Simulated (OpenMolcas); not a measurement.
# A workflow on CHBrCl2 (bromodichloromethane)

Aim: the energy (HF/ANO-RCC-MB), then a single-point energy (CASSCF(2,2)/ANO-RCC-VDZ), then a single-point energy (CASPT2(2,2)/ANO-RCC-VDZ) of CHBrCl2 (bromodichloromethane). 

The calculation is run with OpenMolcas 26.06.

### 1 The molecule

CHBrCl2: 5 atoms, total charge 0, spin state singlet. SMILES: `ClC(Cl)Br`. Geometry: relaxed at GFN2-xTB.

Bond lengths: Cl1–C2 1.771 Å, C2–Cl3 1.770 Å, C2–Br4 1.949 Å, C2–H5 1.090 Å. Angles: Cl1–C2–Cl3 110.5°, Cl1–C2–Br4 110.6°, Cl3–C2–Br4 110.7°, Cl1–C2–H5 109.0°, Cl3–C2–H5 109.1°, Br4–C2–H5 106.9°.

### 2 A single-point energy at HF/ANO-RCC-MB (DKH2) (run 1)

struct.xyz reads:

```xyz
5

Cl    -0.551900     0.143290     1.658240
C      0.087750     0.099920     0.007850
Cl     1.215100    -1.250720    -0.185340
Br    -1.363710    -0.025780    -1.286290
H      0.612750     1.033290    -0.194460
```

step1.input reads:

```
>>> EXPORT MOLCAS_PRINT=2

&GATEWAY
  Coord=struct.xyz
  Basis=ANO-RCC-MB
  Group=NoSym

&SEWARD

&SCF
  PrOrbitals=0
```

Run with:

```console
$ export MOLCAS_MEM=1860
$ pymolcas step1.input > step1.log
```

What it wrote:

```text
--- Start Module: gateway ---
[...]
--- Stop Module: gateway /rc=_RC_ALL_IS_WELL_ ---
--- Start Module: seward ---
[...]
      Basis functions           42
--- Stop Module: seward /rc=_RC_ALL_IS_WELL_ ---
[...]
--- Start Module: scf ---
[...]
       Convergence after   9 Iterations
[...]
::    Total SCF energy                              -3564.4552846940
[...]
      Total spin, S                                     0.0000000000
[...]
      Total electronic charge=   76.000000
      Total            charge=   -0.000000
[...]
      Dipole Moment (debye):
      Origin of the operator (angstrom)=   -0.5113   -0.2380   -0.3096
                   X=  4.7078E-01               Y=  1.3113E+00               Z= -5.4362E-01           Total=  1.4956E+00
      Quadrupole Moment (debye*angstrom):
[...]
--- Stop Module: scf /rc=_RC_ALL_IS_WELL_ ---
[...]
```

It took 5.1 s on 1 thread of Arm Neoverse V1, shared host; peak memory 0.41 GiB.

### 3 A single-point energy at CASSCF(2,2)/ANO-RCC-VDZ (DKH2, RICD fitting) (run 2)

struct.xyz is that of step 2.

step2.input reads:

```
* CHBrCl2 CASSCF
>>> EXPORT MOLCAS_PRINT=2
&GATEWAY
Coord
struct.xyz
Basis
ANO-RCC-MB
Group
NoSym
&SEWARD
&RASSCF
FileOrb
$CurrDir/step1.ScfOrb
Spin
1
Nactel
2 0 0
Inactive
37
Ras2
2
OrbListing
Nothing
>>> COPY $Project.RunFile RUNFIL1
>>> COPY $Project.RasOrb INPORB
&GATEWAY
Coord
struct.xyz
Basis
ANO-RCC-VDZ
Group
NoSym
RICD
&SEWARD
>>> COPY $Project.RunFile RUNFIL2
&EXPBAS
&RASSCF
FileOrb
$Project.ExpOrb
Spin
1
Nactel
2 0 0
Inactive
37
Ras2
2
OrbListing
Nothing
```

Run with:

```console
$ export MOLCAS_MEM=1860
$ pymolcas step2.input > step2.log
```

What it wrote:

```text
--- Start Module: gateway ---
[...]
--- Stop Module: gateway /rc=_RC_ALL_IS_WELL_ ---
[...]
      Basis functions           42
[...]
      Number of active orbitals                  2
[...]
      Spin quantum number                      0.0
[...]
      Active orbitals                            2
[...]
      Number of CSFs                             3
[...]
      Number of root(s) required                 1
[...]
      Convergence after 19 iterations
[...]
      printout of CI-coefficients larger than  0.05 for root  1
      energy=   -3564.476031
      conf/sym  11     Coeff  Weight
             1  20   0.98822 0.97657
             3  02  -0.15307 0.02343
      Natural orbitals and occupation numbers for root  1
      sym 1:   1.953140   0.046860
      ************************************************************************************************************************
      *                                                    Final results                                                     *
[...]
::    RASSCF root number  1 Total energy:  -3564.47603102
[...]
      Basis functions           59
[...]
--- Start Module: expbas ---
[...]
--- Stop Module: expbas /rc=_RC_ALL_IS_WELL_ ---
--- Start Module: rasscf ---
[...]
      Convergence after 14 iterations
[...]
      Natural orbitals and occupation numbers for root  1
      sym 1:   1.956091   0.043909
      ************************************************************************************************************************
      *                                                    Final results                                                     *
[...]
::    RASSCF root number  1 Total energy:  -3564.55019390
[...]
      Total electronic charge=   76.000000
      Total            charge=   -0.000000
[...]
      Dipole Moment (debye):
      Origin of the operator (angstrom)=   -0.5113   -0.2380   -0.3096
                   X=  3.7026E-01               Y=  1.3940E+00               Z= -7.0317E-01           Total=  1.6046E+00
      Quadrupole Moment (debye*angstrom):
[...]
--- Stop Module: rasscf /rc=_RC_ALL_IS_WELL_ ---
[...]
```

Wall time 12 s (1 thread of Arm Neoverse V1, shared host); peak memory 0.41 GiB.

### 4 A single-point energy at CASPT2(2,2)/ANO-RCC-VDZ (DKH2, RICD fitting, ipea shift 0.25 Eh, pt2 variant SS) (run 3)

struct.xyz is that of step 3.

step3.inp reads:

```
* CHBrCl2 CASPT2

&GATEWAY
  Coord = struct.xyz
  Basis = ANO-RCC-VDZ
  Group = NoSym
  RICD

&SEWARD

&RASSCF
  FileOrb = $CurrDir/step2.RasOrb
  Spin = 1
  Nactel = 2 0 0
  Inactive = 37
  Ras2 = 2
  OrbListing = Nothing

&CASPT2
  Imaginary = 0.2
```

Run with:

```console
$ export MOLCAS_MEM=1860
$ pymolcas step3.inp > step3.log
```

What it wrote:

```text
--- Start Module: gateway ---
[...]
--- Stop Module: gateway /rc=_RC_ALL_IS_WELL_ ---
[...]
      Basis functions           59
[...]
--- Start Module: rasscf ---
[...]
      Number of active orbitals                  2
[...]
      Spin quantum number                      0.0
[...]
      Active orbitals                            2
[...]
      Number of CSFs                             3
[...]
      Number of root(s) required                 1
[...]
      Convergence after  4 iterations
[...]
      printout of CI-coefficients larger than  0.05 for root  1
      energy=   -3564.550194
      conf/sym  11     Coeff  Weight
             1  20   0.98896 0.97805
             3  02  -0.14817 0.02195
      Natural orbitals and occupation numbers for root  1
      sym 1:   1.956091   0.043909
      ************************************************************************************************************************
      *                                                    Final results                                                     *
[...]
::    RASSCF root number  1 Total energy:  -3564.55019390
[...]
      Total electronic charge=   76.000000
      Total            charge=   -0.000000
[...]
      Dipole Moment (debye):
      Origin of the operator (angstrom)=   -0.5113   -0.2380   -0.3096
                   X=  3.7024E-01               Y=  1.3940E+00               Z= -7.0319E-01           Total=  1.6046E+00
      Quadrupole Moment (debye*angstrom):
[...]
--- Stop Module: rasscf /rc=_RC_ALL_IS_WELL_ ---
[...]
--- Start Module: caspt2 ---
[...]
      E2 (Variational):          -0.1937086940
      Total energy:           -3564.7439025944
[...]
      Reference weight:           0.91988
[...]
::    CASPT2 Root  1     Total energy:  -3564.74390259
[...]
--- Stop Module: caspt2 /rc=_RC_ALL_IS_WELL_ ---
[...]
```

Wall time 6 s (1 thread of Arm Neoverse V1, shared host); peak memory 0.24 GiB.

### 5 Results

```
                                                      quantity           value
                            run 1, HF/ANO-RCC-MB: total energy  -3564.45528 Eh
                           run 1, HF/ANO-RCC-MB: dipole moment          1.50 D
                             run 1, HF/ANO-RCC-MB: HOMO energy       -12.27 eV
                             run 1, HF/ANO-RCC-MB: LUMO energy         2.70 eV
                           run 1, HF/ANO-RCC-MB: HOMO–LUMO gap        14.98 eV
                  run 2, CASSCF(2,2)/ANO-RCC-VDZ: total energy  -3564.55019 Eh
run 2, CASSCF(2,2)/ANO-RCC-VDZ: dipole moment (CASSCF density)          1.60 D
                  run 3, CASPT2(2,2)/ANO-RCC-VDZ: total energy  -3564.74390 Eh
run 3, CASPT2(2,2)/ANO-RCC-VDZ: dipole moment (CASSCF density)          1.60 D
```
